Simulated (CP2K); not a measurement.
**SiH2Cl2O (SMILES O[SiH](Cl)Cl): a chain of runs**

Wanted: energy and forces (PM6), then energy and forces, then energy and gradient, then energy and gradient, then energy and forces, then energy and forces of SiH2Cl2O. 

Program for the calculation: CP2K 2026.2.

4 further runs of the same task are left out: 1 that didn't finish, 3 set aside as unsound or not needed.

## Step 1: The structure to begin with

SiH2Cl2O: 6 atoms, total charge 0, spin state singlet. As SMILES, `O[SiH](Cl)Cl`. One bond was lengthened or shortened from a relaxed shape.

Bond lengths: O1–Si2 1.614 Å, Si2–Cl3 1.812 Å, Si2–Cl4 2.015 Å, O1–H5 0.954 Å, Si2–H6 1.444 Å. Angles: O1–Si2–Cl3 110.7°, O1–Si2–Cl4 110.7°, Cl3–Si2–Cl4 108.8°, O1–Si2–H6 102.0°, Cl3–Si2–H6 112.3°, Cl4–Si2–H6 112.2°, Si2–O1–H5 125.8°.

## Step 2: Energy and forces at PM6 (run 1)

File molecule.pdb:

```
HETATM    1 O    MOL A   1       0.440   0.992  -0.549  1.00  0.00           O
HETATM    2 Si   MOL A   1       0.111  -0.404   0.191  1.00  0.00          SI
HETATM    3 Cl   MOL A   1       0.572  -1.809  -0.857  1.00  0.00          CL
HETATM    4 Cl   MOL A   1      -1.852  -0.536   0.625  1.00  0.00          CL
HETATM    5 H    MOL A   1       0.058   1.291  -1.371  1.00  0.00           H
HETATM    6 H    MOL A   1       0.928  -0.315   1.378  1.00  0.00           H
END
```

File qs.inp:

```
&GLOBAL
    PROJECT_NAME qs
    RUN_TYPE ENERGY_FORCE
    PRINT_LEVEL MEDIUM
&END

&FORCE_EVAL
    METHOD QUICKSTEP
    &DFT
        &QS
            METHOD PM6
            EPS_DEFAULT 1.0E-10
            &SE
                &COULOMB
                    CUTOFF [angstrom] 50
                    RC_RANGE [angstrom] 0
                &END
                &EXCHANGE
                    CUTOFF [angstrom] 50
                    RC_RANGE [angstrom] 0
                &END
            &END
        &END
        &POISSON
            PERIODIC NONE
            POISSON_SOLVER ANALYTIC
        &END
        &SCF
            SCF_GUESS ATOMIC
            EPS_SCF 1.0E-07
            MAX_SCF 100
            ADDED_MOS 2
            &DIAGONALIZATION
                ALGORITHM STANDARD
            &END
            &MIXING
                METHOD DIRECT_P_MIXING
                ALPHA 0.4
            &END
        &END
        &PRINT
            &MOMENTS
                PERIODIC F
                REFERENCE COM
                MAX_MOMENT 1
            &END
            &MO ON
                ENERGIES T
                OCCUPATION_NUMBERS T
                NDIGITS 6
                &EACH
                    QS_SCF 0
                &END
                ADD_LAST NUMERIC
            &END
            &HIRSHFELD OFF
            &END
        &END
    &END
    &SUBSYS
        &CELL
            ABC 14.8 15.1 14.7
            PERIODIC NONE
        &END
        &TOPOLOGY
            COORD_FILE_NAME molecule.pdb
            COORD_FILE_FORMAT PDB
            CONN_FILE_FORMAT OFF
            &CENTER_COORDINATES
            &END
        &END
    &END
    &PRINT
        &FORCES ON
        &END
    &END
&END
```

Run with:

```sh
$ OMP_NUM_THREADS=1 cp2k.psmp -i qs.inp -o qs.out
```

Log:

```text
CP2K| version string:                                       CP2K version 2026.2
[...]
 GLOBAL| Method name                                                        CP2K
[...]
 GLOBAL| Run type                                                   ENERGY_FORCE
[...]
                             - Atoms:                                          6
[...]
                             - Spherical basis functions:                     33
[...]
 Number of electrons:                                                         26
[...]
     1 P_Mix/Diag. 0.40E+00    0.0     0.72695595       -29.5267736577 -2.95E+01
[...]
    19 DIIS/Diag.  0.72E-07    0.0     0.00000008       -33.2387560629 -3.91E-13
  *** SCF run converged in    19 steps ***
  Core-core repulsion energy [eV]:                           1309.57827682101288
  Core Hamiltonian energy [eV]:                             -1467.09476054988272
  Two-electron integral energy [eV]:                        -1493.91213282447802
  Electronic energy [eV]:                                   -2214.05082696212185
  Total energy [eV]:                                         -904.47255014110885
  Atomic reference energy [eV]:                               898.18407419061612
  Heat of formation [kcal/mol]:                              -145.01571193565073
[...]
 SE_DIPOLE| Moment [Debye]         -0.21001449       0.08832483       2.00991554
 SE_DIPOLE| Derivative [a.u.]       0.00000000       0.00000000       0.00000000
 ENERGY| Total FORCE_EVAL ( QS ) energy [hartree]            -33.238756062866948
 FORCES| Atomic forces [hartree/bohr]
 FORCES|   Atom     x               y               z               |f|
 FORCES|      1 -1.48338250E-02 -2.81059330E-03 -1.23431401E-02   1.95011514E-02
 FORCES|      2 -2.01043962E-02  6.86147884E-02  6.60955589E-02   9.73693937E-02
 FORCES|      3  2.74412566E-02 -8.04240581E-02 -5.64510810E-02   1.02018509E-01
 FORCES|      4  5.26045210E-04  2.41512975E-03  1.50520146E-03   2.89399494E-03
 FORCES|      5  9.05228926E-03  1.31083199E-02  2.41245996E-03   1.61118576E-02
 FORCES|      6 -2.08136986E-03 -9.03586590E-04 -1.21899916E-03   2.57575779E-03
 FORCES| Sum     6.80011603E-16 -2.67147415E-16 -2.22044605E-16
 FORCES| Total atomic force                                       7.63601550E-16
[...]
```

It took 1.1 s on 1 thread of Intel Xeon Platinum 8259CL at 2.50GHz (Skylake/Cascade Lake), shared host; peak memory 0.19 GiB.

## Step 3: Energy and forces at PM6 (run 2)

File molecule.pdb:

```
HETATM    1 O    MOL A   1       0.414   1.070  -0.490  1.00  0.00           O
HETATM    2 Si   MOL A   1       0.085  -0.326   0.249  1.00  0.00          SI
HETATM    3 Cl   MOL A   1       0.572  -1.809  -0.857  1.00  0.00          CL
HETATM    4 Cl   MOL A   1      -1.878  -0.458   0.683  1.00  0.00          CL
HETATM    5 H    MOL A   1       0.032   1.369  -1.313  1.00  0.00           H
HETATM    6 H    MOL A   1       0.903  -0.237   1.436  1.00  0.00           H
END
```

File calc.inp:

```
&GLOBAL
    PROJECT calc
    RUN_TYPE ENERGY_FORCE
    PRINT_LEVEL MEDIUM
&END GLOBAL

&FORCE_EVAL
    METHOD Quickstep
    &DFT
        CHARGE 0
        MULTIPLICITY 1
        # Quickstep
        &QS
            METHOD PM6
            EPS_DEFAULT 1.0E-10
            &SE
                &COULOMB
                    CUTOFF [angstrom] 50
                    RC_RANGE [angstrom] 0
                &END COULOMB
                &EXCHANGE
                    CUTOFF [angstrom] 50
                    RC_RANGE [angstrom] 0
                &END EXCHANGE
            &END SE
        &END QS
        &POISSON
            PERIODIC NONE
            POISSON_SOLVER ANALYTIC
        &END POISSON
        &SCF
            SCF_GUESS ATOMIC
            EPS_SCF 1.0E-07
            MAX_SCF 100
            ADDED_MOS 2
            &DIAGONALIZATION
                ALGORITHM STANDARD
            &END DIAGONALIZATION
            &MIXING
                METHOD DIRECT_P_MIXING
                ALPHA 0.4
            &END MIXING
        &END SCF
        &PRINT
            &MOMENTS
                PERIODIC F
                REFERENCE COM
                MAX_MOMENT 1
            &END MOMENTS
            &MO ON
                ENERGIES T
                OCCUPATION_NUMBERS T
                NDIGITS 6
                &EACH
                    QS_SCF 0
                &END EACH
                ADD_LAST NUMERIC
            &END MO
            &HIRSHFELD OFF
            &END HIRSHFELD
        &END PRINT
    &END DFT
    # structure
    &SUBSYS
        &CELL
            ABC [angstrom] 14.8 15.2 14.7
            PERIODIC NONE
        &END CELL
        &TOPOLOGY
            COORD_FILE_NAME molecule.pdb
            COORD_FILE_FORMAT PDB
            CONN_FILE_FORMAT OFF
            &CENTER_COORDINATES
            &END CENTER_COORDINATES
        &END TOPOLOGY
    &END SUBSYS
    # extra output
    &PRINT
        &FORCES ON
        &END FORCES
    &END PRINT
&END FORCE_EVAL
```

Run with:

```sh
$ OMP_NUM_THREADS=1 cp2k.psmp -i calc.inp -o calc.out
```

Log:

```text
CP2K| version string:                                       CP2K version 2026.2
[...]
 GLOBAL| Method name                                                        CP2K
[...]
 GLOBAL| Run type                                                   ENERGY_FORCE
[...]
                             - Atoms:                                          6
[...]
                             - Spherical basis functions:                     33
[...]
 Number of electrons:                                                         26
[...]
     1 P_Mix/Diag. 0.40E+00    0.0     0.72872096       -29.5831835282 -2.96E+01
[...]
    19 DIIS/Diag.  0.34E-07    0.0     0.00000004       -33.2516239861 -1.42E-14
  *** SCF run converged in    19 steps ***
  Core-core repulsion energy [eV]:                           1293.61937777036428
  Core Hamiltonian energy [eV]:                             -1468.04367754610644
  Two-electron integral energy [eV]:                        -1460.79680872882545
  Electronic energy [eV]:                                   -2198.44208191051894
  Total energy [eV]:                                         -904.82270414015477
  Atomic reference energy [eV]:                               898.18407419061612
  Heat of formation [kcal/mol]:                              -153.09045561894189
[...]
 SE_DIPOLE| Moment [Debye]          0.00010524      -0.42919974       1.56821148
 SE_DIPOLE| Derivative [a.u.]       0.00000000       0.00000000       0.00000000
 ENERGY| Total FORCE_EVAL ( QS ) energy [hartree]            -33.251623986118858
 FORCES| Atomic forces [hartree/bohr]
 FORCES|   Atom     x               y               z               |f|
 FORCES|      1 -1.41828744E-02 -5.26282619E-03 -1.32411776E-02   2.01042297E-02
 FORCES|      2 -5.41812774E-03  2.14610386E-02  3.34507014E-02   4.01108678E-02
 FORCES|      3  1.11672048E-02 -2.98265650E-02 -2.10770020E-02   3.81912354E-02
 FORCES|      4  1.86643578E-03  1.86944751E-03  8.02189200E-04   2.76078323E-03
 FORCES|      5  9.04654480E-03  1.28420662E-02  2.28599408E-03   1.58740167E-02
 FORCES|      6 -2.47918328E-03 -1.08316109E-03 -2.22070508E-03   3.50015982E-03
 FORCES| Sum    -2.77555756E-16  5.91540705E-16 -2.22044605E-16
 FORCES| Total atomic force                                       6.90116954E-16
[...]
```

It took 1.2 s on 1 thread of Intel Xeon Platinum 8259CL at 2.50GHz (Skylake/Cascade Lake), shared host; peak memory 0.19 GiB.

## Step 4: Energy and forces at PM6 (run 3)

File molecule.pdb:

```
HETATM    1 O    MOL A   1       0.388   1.148  -0.432  1.00  0.00           O
HETATM    2 Si   MOL A   1       0.059  -0.248   0.308  1.00  0.00          SI
HETATM    3 Cl   MOL A   1       0.572  -1.809  -0.857  1.00  0.00          CL
HETATM    4 Cl   MOL A   1      -1.904  -0.380   0.742  1.00  0.00          CL
HETATM    5 H    MOL A   1       0.007   1.448  -1.255  1.00  0.00           H
HETATM    6 H    MOL A   1       0.877  -0.159   1.494  1.00  0.00           H
END
```

File gas.inp:

```
&GLOBAL
  PROJECT gas
  RUN_TYPE ENERGY_FORCE
  PRINT_LEVEL MEDIUM
&END

&FORCE_EVAL
  METHOD QS
  &DFT
    &QS
      METHOD PM6
      EPS_DEFAULT 1.0E-10
      &SE
        &COULOMB
          CUTOFF [angstrom] 50
          RC_RANGE [angstrom] 0
        &END
        &EXCHANGE
          CUTOFF [angstrom] 50
          RC_RANGE [angstrom] 0
        &END
      &END
    &END
    &POISSON
      PERIODIC NONE
      POISSON_SOLVER ANALYTIC
    &END
    &SCF
      SCF_GUESS ATOMIC
      EPS_SCF 1.0E-07
      MAX_SCF 100
      ADDED_MOS 2
      &DIAGONALIZATION
        ALGORITHM STANDARD
      &END
      &MIXING
        METHOD DIRECT_P_MIXING
        ALPHA 0.4
      &END
    &END
    &PRINT
      &MOMENTS
        PERIODIC F
        REFERENCE COM
        MAX_MOMENT 1
      &END
      &MO ON
        ENERGIES T
        OCCUPATION_NUMBERS T
        NDIGITS 6
        &EACH
          QS_SCF 0
        &END
        ADD_LAST NUMERIC
      &END
      &HIRSHFELD OFF
      &END
    &END
  &END
  &SUBSYS
    &CELL
      ABC 14.8 15.3 14.7
      PERIODIC NONE
    &END
    &TOPOLOGY
      COORD_FILE_NAME molecule.pdb
      COORD_FILE_FORMAT PDB
      CONN_FILE_FORMAT OFF
      &CENTER_COORDINATES
      &END
    &END
  &END
  &PRINT
    &FORCES ON
    &END
  &END
&END
```

Run with:

```sh
$ OMP_NUM_THREADS=1 cp2k.psmp -i gas.inp > gas.out 2>&1
```

Log:

```text
CP2K| version string:                                       CP2K version 2026.2
[...]
 GLOBAL| Method name                                                        CP2K
[...]
 GLOBAL| Run type                                                   ENERGY_FORCE
[...]
                             - Atoms:                                          6
[...]
                             - Spherical basis functions:                     33
[...]
 Number of electrons:                                                         26
[...]
     1 P_Mix/Diag. 0.40E+00    0.0     0.73125734       -29.6265543261 -2.96E+01
[...]
    19 DIIS/Diag.  0.34E-07    0.0     0.00000004       -33.2547785522  0.00E+00
  *** SCF run converged in    19 steps ***
  Core-core repulsion energy [eV]:                           1278.29091229091182
  Core Hamiltonian energy [eV]:                             -1468.90199339871651
  Two-electron integral energy [eV]:                        -1428.59492628091812
  Electronic energy [eV]:                                   -2183.19945653917557
  Total energy [eV]:                                         -904.90854424826375
  Atomic reference energy [eV]:                               898.18407419061612
  Heat of formation [kcal/mol]:                              -155.06997569471986
[...]
 SE_DIPOLE| Moment [Debye]          0.20991077      -0.95416595       1.11699273
 SE_DIPOLE| Derivative [a.u.]       0.00000000       0.00000000       0.00000000
 ENERGY| Total FORCE_EVAL ( QS ) energy [hartree]            -33.254778552184362
 FORCES| Atomic forces [hartree/bohr]
 FORCES|   Atom     x               y               z               |f|
 FORCES|      1 -1.36045144E-02 -7.03685809E-03 -1.35798824E-02   2.04698165E-02
 FORCES|      2  3.53811213E-03 -8.21473395E-03  1.23950057E-02   1.52851646E-02
 FORCES|      3  7.50537213E-04  2.44292857E-03  1.54050762E-03   2.98401908E-03
 FORCES|      4  2.75294530E-03  1.41663476E-03  2.87682733E-04   3.10939274E-03
 FORCES|      5  8.97082513E-03  1.26466550E-02  1.97813253E-03   1.56309499E-02
 FORCES|      6 -2.40790542E-03 -1.25462627E-03 -2.62144620E-03   3.77413245E-03
 FORCES| Sum     9.71445147E-17 -2.74086309E-16 -5.55111512E-17
 FORCES| Total atomic force                                       2.96043662E-16
[...]
```

Run time: 1.1 s. Hardware: 1 thread of Intel Xeon Platinum 8259CL at 2.50GHz (Skylake/Cascade Lake), shared host; peak memory 0.19 GiB.

## Step 5: Energy and gradient at PM6 (run 4)

File molecule.pdb:

```
HETATM    1 O    MOL A   1       0.363   1.226  -0.374  1.00  0.00           O
HETATM    2 Si   MOL A   1       0.034  -0.170   0.366  1.00  0.00          SI
HETATM    3 Cl   MOL A   1       0.572  -1.809  -0.857  1.00  0.00          CL
HETATM    4 Cl   MOL A   1      -1.929  -0.302   0.800  1.00  0.00          CL
HETATM    5 H    MOL A   1      -0.019   1.526  -1.197  1.00  0.00           H
HETATM    6 H    MOL A   1       0.852  -0.081   1.552  1.00  0.00           H
END
```

File run.inp:

```
&GLOBAL
  PROJECT run
  RUN_TYPE ENERGY_FORCE
  PRINT_LEVEL MEDIUM
&END GLOBAL
&FORCE_EVAL
  METHOD Quickstep
  &DFT
    &QS
      METHOD PM6
      EPS_DEFAULT 1.0E-10
      &SE
        &COULOMB
          CUTOFF [angstrom] 50
          RC_RANGE [angstrom] 0
        &END COULOMB
        &EXCHANGE
          CUTOFF [angstrom] 50
          RC_RANGE [angstrom] 0
        &END EXCHANGE
      &END SE
    &END QS
    &POISSON
      PERIODIC NONE
      POISSON_SOLVER ANALYTIC
    &END POISSON
    &SCF
      SCF_GUESS ATOMIC
      EPS_SCF 1.0E-07
      MAX_SCF 100
      ADDED_MOS 2
      &DIAGONALIZATION
        ALGORITHM STANDARD
      &END DIAGONALIZATION
      &MIXING
        METHOD DIRECT_P_MIXING
        ALPHA 0.4
      &END MIXING
    &END SCF
    &PRINT
      &MOMENTS
        PERIODIC F
        REFERENCE COM
        MAX_MOMENT 1
      &END MOMENTS
      &MO ON
        ENERGIES T
        OCCUPATION_NUMBERS T
        NDIGITS 6
        &EACH
          QS_SCF 0
        &END EACH
        ADD_LAST NUMERIC
      &END MO
      &HIRSHFELD OFF
      &END HIRSHFELD
    &END PRINT
  &END DFT
  &SUBSYS
    &CELL
      ABC 14.8 15.3 14.7
      PERIODIC NONE
    &END CELL
    &TOPOLOGY
      COORD_FILE_NAME molecule.pdb
      COORD_FILE_FORMAT PDB
      CONN_FILE_FORMAT OFF
      &CENTER_COORDINATES
      &END CENTER_COORDINATES
    &END TOPOLOGY
  &END SUBSYS
  &PRINT
    &FORCES ON
    &END FORCES
  &END PRINT
&END FORCE_EVAL
```

Run with:

```sh
$ OMP_NUM_THREADS=1 cp2k.psmp -i run.inp -o run.out
```

Log:

```text
CP2K| version string:                                       CP2K version 2026.2
[...]
 GLOBAL| Method name                                                        CP2K
[...]
 GLOBAL| Run type                                                   ENERGY_FORCE
[...]
                             - Atoms:                                          6
[...]
                             - Spherical basis functions:                     33
[...]
 Number of electrons:                                                         26
[...]
     1 P_Mix/Diag. 0.40E+00    0.0     0.73396258       -29.6602660553 -2.97E+01
[...]
    18 DIIS/Diag.  0.35E-07    0.0     0.00000004       -33.2517343512 -1.07E-13
  *** SCF run converged in    18 steps ***
  Core-core repulsion energy [eV]:                           1263.75770448859907
  Core Hamiltonian energy [eV]:                             -1469.63886479948087
  Two-electron integral energy [eV]:                        -1397.88909402946138
  Electronic energy [eV]:                                   -2168.58341181421156
  Total energy [eV]:                                         -904.82570732561260
  Atomic reference energy [eV]:                               898.18407419061612
  Heat of formation [kcal/mol]:                              -153.15971072632576
[...]
 SE_DIPOLE| Moment [Debye]          0.41613609      -1.47661643       0.67857584
 SE_DIPOLE| Derivative [a.u.]       0.00000000       0.00000000       0.00000000
 ENERGY| Total FORCE_EVAL ( QS ) energy [hartree]            -33.251734351158525
 FORCES| Atomic forces [hartree/bohr]
 FORCES|   Atom     x               y               z               |f|
 FORCES|      1 -1.31402897E-02 -7.74557864E-03 -1.40950053E-02   2.07684948E-02
 FORCES|      2  8.71658966E-03 -2.63230572E-02  3.84253440E-04   2.77313888E-02
 FORCES|      3 -5.64298772E-03  2.19420658E-02  1.52506352E-02   2.73107933E-02
 FORCES|      4  3.42127371E-03  9.85372375E-04 -1.69303110E-04   3.56437036E-03
 FORCES|      5  8.98037664E-03  1.25826024E-02  1.69271085E-03   1.55510231E-02
 FORCES|      6 -2.33496262E-03 -1.44140472E-03 -3.06329101E-03   4.11259648E-03
 FORCES| Sum    -1.24900090E-16  1.04083409E-16 -5.55111512E-17
 FORCES| Total atomic force                                       1.71798942E-16
[...]
```

It took 1.3 s on 1 thread of Intel Xeon Platinum 8259CL at 2.50GHz (Skylake/Cascade Lake), shared host; peak memory 0.19 GiB.

(Part 1 of 2 ends here.)
